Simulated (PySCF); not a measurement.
# SnH: the SCF solver's settings, part 2 of 4

PySCF 2.14.0; each run moves one setting of the base script, with the edits that it forces. The steps go on from the part before.

## (4) DIIS space off

Variant 2 changes DIIS space: default → off.

Contents of input.py:

```python
from pyscf import gto, scf, mcscf, mrpt

mol = gto.M(
    atom='Sn 0 0 0; H 0 0 1.503',
    basis='def2-svp',
    ecp={'Sn': 'def2-svp'},
    charge=0,
    spin=1,
    verbose=4,
)
mf = scf.ROHF(mol)
mf.diis = False
mf.kernel()
mc = mcscf.CASSCF(mf, 6, 7)
mc.kernel()
mc.analyze()
mrpt.NEVPT(mc).kernel()
mf.dip_moment()
print('orbital energies (hartree):', mf.mo_energy[..., max(0, mol.nelec[1]-3):mol.nelec[0]+3].round(4))
```

Command:

```bash
OMP_NUM_THREADS=1 python input.py
```

Standard output:

```text
[... 25 set-up lines left out, the same as in an earlier log ...]
DIIS disabled
[... 7 set-up lines left out, the same as in an earlier log ...]
init E= -190.651004773246

WARN: HOMO -0.666760469413635 >= LUMO -0.666760469413624

cycle= 1 E= -213.488058949241  delta_E= -22.8  |g|=  1.3  |ddm|= 4.18
  HOMO = 0.0187579970077287  LUMO = 0.0794441549463283  gap/eV = 1.65135
cycle= 2 E= -213.845760775818  delta_E= -0.358  |g|= 0.439  |ddm|= 2.19
  HOMO = -0.123334458647914  LUMO = -0.0182099971710743  gap/eV = 2.86058
cycle= 3 E= -213.869325874885  delta_E= -0.0236  |g|= 0.116  |ddm|= 0.368
  HOMO = -0.093837286209264  LUMO = 0.00635764863242372  gap/eV = 2.72644
cycle= 4 E= -213.870977739899  delta_E= -0.00165  |g|= 0.0291  |ddm|= 0.131
  HOMO = -0.102270071664045  LUMO = -0.00044423854751674  gap/eV = 2.77082
cycle= 5 E= -213.871093221473  delta_E= -0.000115  |g|= 0.0077  |ddm|= 0.0247
  HOMO = -0.100239000268433  LUMO = 0.00111022866185895  gap/eV = 2.75785
cycle= 6 E= -213.871101594201  delta_E= -8.37e-06  |g|= 0.00195  |ddm|= 0.0102
  HOMO = -0.100810064685954  LUMO = 0.00064223942526187  gap/eV = 2.76066
cycle= 7 E= -213.871102231187  delta_E= -6.37e-07  |g|= 0.000524  |ddm|= 0.00184
  HOMO = -0.100677308481313  LUMO = 0.000740962799334888  gap/eV = 2.75973
cycle= 8 E= -213.871102283141  delta_E= -5.2e-08  |g|= 0.000136  |ddm|= 0.000895
  HOMO = -0.100716213803909  LUMO = 0.000708405390025035  gap/eV = 2.75990
cycle= 9 E= -213.871102287759  delta_E= -4.62e-09  |g|= 3.76e-05  |ddm|= 0.000181
  HOMO = -0.100707803243066  LUMO = 0.000714401617998739  gap/eV = 2.75984
cycle= 10 E= -213.871102288209  delta_E= -4.51e-10  |g|= 1.04e-05  |ddm|= 9.03e-05
  HOMO = -0.100710522987161  LUMO = 0.000712053302976301  gap/eV = 2.75985
Extra cycle  E= -213.871102288257  delta_E= -4.8e-11  |g|= 3.08e-06  |ddm|= 2.26e-05
converged SCF energy = -213.871102288257

******** <class 'pyscf.mcscf.mc1step.CASSCF'> ********
CAS (4e+3e, 6o), ncore = 8, nvir = 17
max_cycle_macro = 50
max_cycle_micro = 4
conv_tol = 1e-07
conv_tol_grad = None
orbital rotation max_stepsize = 0.02
orbital rotation threshold for CI restart = 0.01
augmented hessian ah_max_cycle = 30
augmented hessian ah_conv_tol = 1e-12
augmented hessian ah_linear dependence = 1e-14
augmented hessian ah_level shift = 1e-08
augmented hessian ah_start_tol = 2.5
augmented hessian ah_start_cycle = 3
augmented hessian ah_grad_trust_region = 3
kf_trust_region = 3
kf_interval = 4
ci_response_space = 4
ci_grad_trust_region = 3
with_dep4 0
natorb = False
canonicalization = True
sorting_mo_energy = False
ao2mo_level = 2
internal_rotation = False
******** <class 'pyscf.fci.direct_spin1.FCISolver'> ********
max. cycles = 50
conv_tol = 1e-08
davidson only = False
linear dependence = 1e-12
level shift = 0.001
max iter space = 12
nroots = 1
pspace_size = 400
spin = None
CASCI E = -213.879873964611  S^2 = 0.7500000
Set conv_tol_grad to 0.000316228
macro iter   1 ( 21 JK    4 micro), CASSCF E = -213.895274757702  dE = -1.54007931e-02  S^2 = 0.7500000
               |grad[o]|=0.0162  |grad[c]|=0.0209  |ddm|=0.0529  |maxRot[o]|=0.298
macro iter   2 ( 21 JK    4 micro), CASSCF E = -213.899093910307  dE = -3.81915261e-03  S^2 = 0.7500000
               |grad[o]|=0.0177  |grad[c]|=0.0111  |ddm|=0.0069  |maxRot[o]|=0.242
macro iter   3 ( 18 JK    4 micro), CASSCF E = -213.899230130175  dE = -1.36219868e-04  S^2 = 0.7500000
               |grad[o]|=0.00267  |grad[c]|=0.00128  |ddm|=0.00412  |maxRot[o]|=0.0611
macro iter   4 (  6 JK    2 micro), CASSCF E = -213.899234772980  dE = -4.64280436e-06  S^2 = 0.7500000
               |grad[o]|=0.000801  |grad[c]|=0.00224  |ddm|=0.000463  |maxRot[o]|= 0.05
macro iter   5 (  3 JK    1 micro), CASSCF E = -213.899235607788  dE = -8.34807963e-07  S^2 = 0.7500000
               |grad[o]|=0.000305  |grad[c]|=0.000521  |ddm|=0.000316  |maxRot[o]|=0.0163
macro iter   6 (  3 JK    1 micro), CASSCF E = -213.899235703023  dE = -9.52353787e-08  S^2 = 0.7500000
               |grad[o]|=0.000114  |grad[c]|=0.000173  |ddm|=0.000129  |maxRot[o]|=0.0013
1-step CASSCF converged in   6 macro ( 72 JK  16 micro) steps
CASSCF canonicalization
Density matrix diagonal elements [1.99989449 1.97822603 1.94832782 1.00007976 0.05213187 0.02134004]
CASSCF energy = -213.899235703023
CASCI E = -213.899235703023  E(CI) = -12.7771270794619  S^2 = 0.7500000
Natural occ [1.99989485 1.98267605 1.94403121 1.00007939 0.05213187 0.02118663]
Natural orbital (expansion on meta-Lowdin AOs) in CAS space
               #1        #2        #3        #4        #5
0 Sn 4s          0.00000   0.01223   0.02021   0.00000  -0.00000
0 Sn 5s         -0.00000  -0.47718  -0.84522   0.00000   0.00000
0 Sn 6s         -0.00000   0.10715  -0.02610   0.00000   0.00000
0 Sn 7s          0.00000   0.00453   0.09423  -0.00000  -0.00000
0 Sn 4px        -0.00000  -0.01216  -0.00479  -0.00000  -0.00000
0 Sn 4py        -0.02483  -0.00000   0.00000   0.09892   0.01197
0 Sn 4pz         0.00241   0.00000  -0.00000  -0.00962   0.12305
0 Sn 5px        -0.00000   0.13987  -0.12885   0.00000  -0.00000
0 Sn 5py        -0.05185  -0.00000  -0.00000  -0.04064  -0.00485
0 Sn 5pz         0.00504   0.00000   0.00000   0.00395  -0.04985
0 Sn 6px         0.00000   0.07897  -0.08186   0.00000  -0.00000
0 Sn 6py         0.00266   0.00000  -0.00000  -0.98487  -0.08845
0 Sn 6pz         0.00026   0.00000  -0.00000  -0.09579   0.90937
0 Sn 7px         0.00000   0.18364  -0.27095  -0.00000  -0.00000
0 Sn 7py        -0.00143  -0.00000   0.00000   0.00222  -0.02448
0 Sn 7pz         0.00014   0.00000  -0.00000  -0.00022  -0.25174
0 Sn 4dxy       -0.09057  -0.00000  -0.00000   0.00124   0.09396
0 Sn 4dyz       -0.00000  -0.08620   0.01871  -0.00000  -0.00000
0 Sn 4dz^2      -0.93123  -0.00000   0.00000   0.01280  -0.00914
0 Sn 4dxz       -0.00000   0.03011   0.06611   0.00000   0.00000
0 Sn 4dx2-y2    -0.00000   0.00598   0.01481   0.00000   0.00000
0 Sn 5dxy       -0.03263  -0.00000  -0.00000  -0.00197  -0.27058
0 Sn 5dyz       -0.00000  -0.02454   0.02700   0.00000   0.00000
0 Sn 5dz^2      -0.33549  -0.00000   0.00000  -0.02024   0.02632
0 Sn 5dxz       -0.00000   0.00674   0.03785   0.00000  -0.00000
0 Sn 5dx2-y2     0.00000  -0.00095   0.00213   0.00000   0.00000
1 H 1s          -0.00000   0.82764  -0.38385   0.00000   0.00000
1 H 2s          -0.00000   0.02909  -0.14103  -0.00000  -0.00000
1 H 2px          0.08706   0.00000   0.00000   0.09301   0.00243
1 H 2py         -0.00847  -0.00000  -0.00000  -0.00905   0.02503
1 H 2pz          0.00000  -0.07822   0.06749  -0.00000   0.00000
               #6
0 Sn 4s         -0.01325
0 Sn 5s          0.20297
0 Sn 6s         -0.06811
0 Sn 7s          0.01591
0 Sn 4px        -0.10023
0 Sn 4py        -0.00000
0 Sn 4pz         0.00000
0 Sn 5px        -0.08266
0 Sn 5py         0.00000
0 Sn 5pz        -0.00000
0 Sn 6px        -0.24577
0 Sn 6py         0.00000
0 Sn 6pz        -0.00000
0 Sn 7px        -0.67865
0 Sn 7py         0.00000
0 Sn 7pz        -0.00000
0 Sn 4dxy       -0.00000
0 Sn 4dyz       -0.20031
0 Sn 4dz^2      -0.00000
0 Sn 4dxz       -0.02619
0 Sn 4dx2-y2     0.00048
0 Sn 5dxy        0.00000
0 Sn 5dyz        0.05890
0 Sn 5dz^2       0.00000
0 Sn 5dxz        0.07269
0 Sn 5dx2-y2     0.01517
1 H 1s           0.32163
1 H 2s          -0.50079
1 H 2px         -0.00000
1 H 2py         -0.00000
1 H 2pz          0.10886
<mo_coeff-mcscf|mo_coeff-hf>  1      1        0.99999952
<mo_coeff-mcscf|mo_coeff-hf>  2      2        0.99999974
<mo_coeff-mcscf|mo_coeff-hf>  3      4        0.99999801
<mo_coeff-mcscf|mo_coeff-hf>  4      3        0.99807735
<mo_coeff-mcscf|mo_coeff-hf>  5      6        0.99999999
<mo_coeff-mcscf|mo_coeff-hf>  6      7        0.99999740
<mo_coeff-mcscf|mo_coeff-hf>  7      5        0.99503268
<mo_coeff-mcscf|mo_coeff-hf>  8      8        0.99685064
<mo_coeff-mcscf|mo_coeff-hf>  9      9        0.99807727
<mo_coeff-mcscf|mo_coeff-hf>  10     10       0.99701304
<mo_coeff-mcscf|mo_coeff-hf>  11     11       0.99509033
<mo_coeff-mcscf|mo_coeff-hf>  12     12       0.99998135
<mo_coeff-mcscf|mo_coeff-hf>  13     13       0.87432805
<mo_coeff-mcscf|mo_coeff-hf>  14     14       0.68621157
<mo_coeff-mcscf|mo_coeff-hf>  14     23      -0.41279108
<mo_coeff-mcscf|mo_coeff-hf>  14     24       0.55311819
<mo_coeff-mcscf|mo_coeff-hf>  15     15       0.95320228
<mo_coeff-mcscf|mo_coeff-hf>  16     13      -0.45261152
<mo_coeff-mcscf|mo_coeff-hf>  16     17       0.84752581
<mo_coeff-mcscf|mo_coeff-hf>  17     16       0.93478450
<mo_coeff-mcscf|mo_coeff-hf>  18     18       0.99999506
<mo_coeff-mcscf|mo_coeff-hf>  19     19       0.90433708
<mo_coeff-mcscf|mo_coeff-hf>  20     14       0.50423001
<mo_coeff-mcscf|mo_coeff-hf>  20     21       0.44941496
<mo_coeff-mcscf|mo_coeff-hf>  20     23       0.59867365
<mo_coeff-mcscf|mo_coeff-hf>  21     20       0.99997995
<mo_coeff-mcscf|mo_coeff-hf>  22     22       0.99999999
<mo_coeff-mcscf|mo_coeff-hf>  23     21       0.88691645
<mo_coeff-mcscf|mo_coeff-hf>  24     23       0.55474475
<mo_coeff-mcscf|mo_coeff-hf>  24     24       0.78188805
<mo_coeff-mcscf|mo_coeff-hf>  25     25       0.99996590
<mo_coeff-mcscf|mo_coeff-hf>  26     26       0.99999974
<mo_coeff-mcscf|mo_coeff-hf>  27     27       0.99954455
<mo_coeff-mcscf|mo_coeff-hf>  28     28       0.99999890
<mo_coeff-mcscf|mo_coeff-hf>  29     29       1.00000000
<mo_coeff-mcscf|mo_coeff-hf>  30     30       0.99999905
<mo_coeff-mcscf|mo_coeff-hf>  31     31       0.99999998
** Largest CI components **
  [alpha occ-orbitals] [beta occ-orbitals]            CI coefficient
  [0 1 2 3]            [0 1 2]                         0.981157358679
  [0 1 3 4]            [0 1 4]                         0.126549609822
 ** Mulliken pop on meta-lowdin orthogonal AOs  **
 ** Mulliken pop  **
pop of  0 Sn 4s           1.79177
pop of  0 Sn 5s           1.85597
pop of  0 Sn 6s           0.09938
pop of  0 Sn 7s           0.14744
pop of  0 Sn 4px          0.02538
pop of  0 Sn 4py          0.40229
pop of  0 Sn 4pz          0.39240
pop of  0 Sn 5px          1.84774
pop of  0 Sn 5py          1.60888
pop of  0 Sn 5pz          1.60830
pop of  0 Sn 6px          0.15898
pop of  0 Sn 6py          0.97058
pop of  0 Sn 6pz          0.05241
pop of  0 Sn 7px          0.28860
pop of  0 Sn 7py          0.00020
pop of  0 Sn 7pz          0.00351
pop of  0 Sn 4dxy         1.75889
pop of  0 Sn 4dyz         1.77468
pop of  0 Sn 4dz^2        1.75672
pop of  0 Sn 4dxz         1.76011
pop of  0 Sn 4dx2-y2      1.99881
pop of  0 Sn 5dxy         0.23018
pop of  0 Sn 5dyz         0.14454
pop of  0 Sn 5dz^2        0.22844
pop of  0 Sn 5dxz         0.24001
pop of  0 Sn 5dx2-y2      0.00120
pop of  1 H 1s            1.71850
pop of  1 H 2s            0.05091
pop of  1 H 2px           0.02399
pop of  1 H 2py           0.01531
pop of  1 H 2pz           0.04388
 ** Mulliken atomic charges  **
charge of    0Sn =      0.85259
charge of    1H =     -0.85259
Mulliken spin population analysis on meta-Lowdin AOs:
 ** Mulliken pop on meta-lowdin orthogonal AOs  **
 ** Mulliken pop  **
pop of  0 Sn 4s           0.00002
pop of  0 Sn 5s           0.01084
pop of  0 Sn 6s           0.00041
pop of  0 Sn 7s          -0.00004
pop of  0 Sn 4px         -0.00007
pop of  0 Sn 4py          0.00977
pop of  0 Sn 4pz          0.00009
pop of  0 Sn 5px          0.00044
pop of  0 Sn 5py          0.00165
pop of  0 Sn 5pz          0.00002
pop of  0 Sn 6px          0.00077
pop of  0 Sn 6py          0.96795
pop of  0 Sn 6pz          0.00916
pop of  0 Sn 7px          0.00375
pop of  0 Sn 7py          0.00000
pop of  0 Sn 7pz          0.00000
pop of  0 Sn 4dxy         0.00000
pop of  0 Sn 4dyz        -0.00091
pop of  0 Sn 4dz^2        0.00019
pop of  0 Sn 4dxz         0.00009
pop of  0 Sn 4dx2-y2     -0.00000
pop of  0 Sn 5dxy         0.00000
pop of  0 Sn 5dyz         0.00005
pop of  0 Sn 5dz^2        0.00041
pop of  0 Sn 5dxz        -0.00009
pop of  0 Sn 5dx2-y2      0.00000
pop of  1 H 1s           -0.01309
pop of  1 H 2s           -0.00047
pop of  1 H 2px           0.00863
pop of  1 H 2py           0.00008
pop of  1 H 2pz           0.00035
 ** Mulliken atomic charges  **
charge of    0Sn =     20.99550
charge of    1H =      1.00450
spop of 0 Sn 4s         0.00002
spop of 0 Sn 5s         0.01084
spop of 0 Sn 6s         0.00041
spop of 0 Sn 7s        -0.00004
spop of 0 Sn 4px       -0.00007
spop of 0 Sn 4py        0.00977
spop of 0 Sn 4pz        0.00009
spop of 0 Sn 5px        0.00044
spop of 0 Sn 5py        0.00165
spop of 0 Sn 5pz        0.00002
spop of 0 Sn 6px        0.00077
spop of 0 Sn 6py        0.96795
spop of 0 Sn 6pz        0.00916
spop of 0 Sn 7px        0.00375
spop of 0 Sn 7py        0.00000
spop of 0 Sn 7pz        0.00000
spop of 0 Sn 4dxy       0.00000
spop of 0 Sn 4dyz      -0.00091
spop of 0 Sn 4dz^2      0.00019
spop of 0 Sn 4dxz       0.00009
spop of 0 Sn 4dx2-y2   -0.00000
spop of 0 Sn 5dxy       0.00000
spop of 0 Sn 5dyz       0.00005
spop of 0 Sn 5dz^2      0.00041
spop of 0 Sn 5dxz      -0.00009
spop of 0 Sn 5dx2-y2    0.00000
spop of 1 H 1s         -0.01309
spop of 1 H 2s         -0.00047
spop of 1 H 2px         0.00863
spop of 1 H 2py         0.00008
spop of 1 H 2pz         0.00035
Mulliken atomic spins:
spin of  0Sn =      1.00450
spin of  1H =     -0.00450

******** <class 'pyscf.mrpt.nevpt2.NEVPT'> ********
NEVPT2 (4e+3e, 6o), ncore = 8, nvir = 17
root = 0
Natural occ [1.99989485 1.98267605 1.94403121 1.00007939 0.05213187 0.02118663]
Natural orbital (expansion on meta-Lowdin AOs) in CAS space
               #1        #2        #3        #4        #5
0 Sn 4s          0.00000   0.01223   0.02021   0.00000  -0.00000
0 Sn 5s         -0.00000  -0.47718  -0.84522   0.00000   0.00000
0 Sn 6s         -0.00000   0.10715  -0.02610   0.00000   0.00000
0 Sn 7s          0.00000   0.00453   0.09423  -0.00000  -0.00000
0 Sn 4px        -0.00000  -0.01216  -0.00479  -0.00000  -0.00000
0 Sn 4py        -0.02483  -0.00000   0.00000   0.09892   0.01197
0 Sn 4pz         0.00241   0.00000  -0.00000  -0.00962   0.12305
0 Sn 5px        -0.00000   0.13987  -0.12885   0.00000  -0.00000
0 Sn 5py        -0.05185  -0.00000  -0.00000  -0.04064  -0.00485
0 Sn 5pz         0.00504   0.00000   0.00000   0.00395  -0.04985
0 Sn 6px         0.00000   0.07897  -0.08186   0.00000  -0.00000
0 Sn 6py         0.00266   0.00000  -0.00000  -0.98487  -0.08845
0 Sn 6pz         0.00026   0.00000  -0.00000  -0.09579   0.90937
0 Sn 7px         0.00000   0.18364  -0.27095  -0.00000  -0.00000
0 Sn 7py        -0.00143  -0.00000   0.00000   0.00222  -0.02448
0 Sn 7pz         0.00014   0.00000  -0.00000  -0.00022  -0.25174
0 Sn 4dxy       -0.09057  -0.00000  -0.00000   0.00124   0.09396
0 Sn 4dyz       -0.00000  -0.08620   0.01871  -0.00000  -0.00000
0 Sn 4dz^2      -0.93123  -0.00000   0.00000   0.01280  -0.00914
0 Sn 4dxz       -0.00000   0.03011   0.06611   0.00000   0.00000
0 Sn 4dx2-y2    -0.00000   0.00598   0.01481   0.00000   0.00000
0 Sn 5dxy       -0.03263  -0.00000  -0.00000  -0.00197  -0.27058
0 Sn 5dyz       -0.00000  -0.02454   0.02700   0.00000   0.00000
0 Sn 5dz^2      -0.33549  -0.00000   0.00000  -0.02024   0.02632
0 Sn 5dxz       -0.00000   0.00674   0.03785   0.00000  -0.00000
0 Sn 5dx2-y2     0.00000  -0.00095   0.00213   0.00000   0.00000
1 H 1s          -0.00000   0.82764  -0.38385   0.00000   0.00000
1 H 2s          -0.00000   0.02909  -0.14103  -0.00000  -0.00000
1 H 2px          0.08706   0.00000   0.00000   0.09301   0.00243
1 H 2py         -0.00847  -0.00000  -0.00000  -0.00905   0.02503
1 H 2pz          0.00000  -0.07822   0.06749  -0.00000   0.00000
               #6
0 Sn 4s         -0.01325
0 Sn 5s          0.20297
0 Sn 6s         -0.06811
0 Sn 7s          0.01591
0 Sn 4px        -0.10023
0 Sn 4py        -0.00000
0 Sn 4pz         0.00000
0 Sn 5px        -0.08266
0 Sn 5py         0.00000
0 Sn 5pz        -0.00000
0 Sn 6px        -0.24577
0 Sn 6py         0.00000
0 Sn 6pz        -0.00000
0 Sn 7px        -0.67865
0 Sn 7py         0.00000
0 Sn 7pz        -0.00000
0 Sn 4dxy       -0.00000
0 Sn 4dyz       -0.20031
0 Sn 4dz^2      -0.00000
0 Sn 4dxz       -0.02619
0 Sn 4dx2-y2     0.00048
0 Sn 5dxy        0.00000
0 Sn 5dyz        0.05890
0 Sn 5dz^2       0.00000
0 Sn 5dxz        0.07269
0 Sn 5dx2-y2     0.01517
1 H 1s           0.32163
1 H 2s          -0.50079
1 H 2px         -0.00000
1 H 2py         -0.00000
1 H 2pz          0.10886
<CAS-nat-orb|mo-hf>  9      9        0.99807709
<CAS-nat-orb|mo-hf>  10     10       0.94021111
<CAS-nat-orb|mo-hf>  11     11       0.93840481
<CAS-nat-orb|mo-hf>  12     12       0.99998116
<CAS-nat-orb|mo-hf>  13     13       0.87432805
<CAS-nat-orb|mo-hf>  14     14       0.68615745
<CAS-nat-orb|mo-hf>  14     23      -0.41278782
<CAS-nat-orb|mo-hf>  14     24       0.55318168
Sr    (-1)',   E = -0.01700879734646
Si    (+1)',   E = -0.00076260957646
Sijrs (0)  ,   E = -0.01611402020737
Sijr  (+1) ,   E = -0.00464988946236
Srsi  (-1) ,   E = -0.01144499637307
Srs   (-2) ,   E = -0.01876064056613
Sij   (+2) ,   E = -0.00048763811575
Sir   (0)' ,   E = -0.00592479894475
Nevpt2 Energy = -0.075153390592339
Dipole moment(X, Y, Z, Debye):  0.00000,  0.00000,  0.68414
orbital energies (hartree): [-1.2953e+00 -6.1490e-01 -3.4580e-01 -1.0070e-01  7.0000e-04  1.6730e-01
  2.6700e-01]
```

Run time: 1.7 s. Hardware: 1 thread of Arm Neoverse V2, shared host.

This run: E(SCF) = -213.871102 Eh (no change), 10 cycles, E(CAS) − E(SCF) = -0.02813 Eh, NEVPT2 = -0.07515 Eh, μ = 0.68 D (of the SCF density).

Natural occupations of the active orbitals: 2.00, 1.98, 1.94, 1.00, 0.05, 0.02. All lie within 0.1 of a whole number.

[end of part 2 of 4]
